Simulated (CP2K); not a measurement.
Runs of CP2K 2026.2 on WS. Symmetry: Pm-3m, No. 221, cubic system. The conventional cell has a = 3.008 Å, b = 3.008 Å, c = 3.008 Å, α = 90.00°, β = 90.00°, γ = 90.00°. W (site symmetry m-3m) has 8 S at 2.60 Å as nearest neighbours. S (site symmetry m-3m) is surrounded by 8 W at 2.60 Å. The cell was built by a generator and needn't be a form met in nature.

```csv
level,potentials or basis,smearing,NGRIDS,points a segment of the path (NPOINTS),bands added on the path,CUTOFF of the grids,gap on the mesh (eV),pressure (GPa)
PBE,"POTENTIAL_UZH W GTH-PBE-q14, S GTH-PBE-q6; TZVP-MOLOPT-PBE-GTH basis",fermi-dirac 0.01 eV,4,10,4,450 Ry,none,-1.3
PBE,"POTENTIAL_UZH W GTH-PBE-q14, S GTH-PBE-q6; TZVP-MOLOPT-PBE-GTH basis",fermi-dirac 0.05 eV,4,8,2,450 Ry,none,-1.4
r2SCAN,"POTENTIAL_UZH W GTH-SCAN-q14, S GTH-SCAN-q6; TZVP-MOLOPT-SCAN-GTH basis",fermi-dirac 0.0259 eV,5,10,4,675 Ry,none,-4.4
PBEsol,"POTENTIAL_UZH W GTH-PBE-q14, S GTH-PBE-q6; TZVP-MOLOPT-PBE-GTH basis",fermi-dirac 0.05 eV,5,10,2,450 Ry,none,(a)
LDA,"GTH_POTENTIALS W GTH-PADE-q14, S GTH-PADE-q6; TZVP-MOLOPT-PBE-GTH basis",fermi-dirac 0.05 eV,4,6,2,450 Ry,none,-44.9
```

Alike in all rows: task band structure; no spin polarisation; cell as given; k mesh 9 × 9 × 9.

Question: Estimate the missing entries.

Answer: (a) -7.8.

Caveats: spin-orbit coupling is left out, which moves the levels of the heavy elements; the basis of atomic orbitals isn't converged, which shifts pressures, moduli and gaps; the potentials were made for another functional, which shifts forces and pressure (some runs); the pressure on the cell as given is tens of GPa (some runs).

A k mesh can miss the band edges, and the runs leave out spin-orbit coupling on W.

A gap of «none» marks a metal or a gap under the smearing width.

Wall time of the runs with 2 atoms in the input: LDA band structure, 33 s; PBE band structure (2 runs), 33 s each; PBEsol band structure, 33 s; r2SCAN band structure, 69 s. They ran on one thread of Arm Neoverse V2. Launch command: `OMP_NUM_THREADS=1 cp2k.psmp -i ws_bands.inp -o ws_bands.out`. The times give a sense of scale, and aren't a controlled comparison. The hosts were shared with other jobs, which can slow a run.
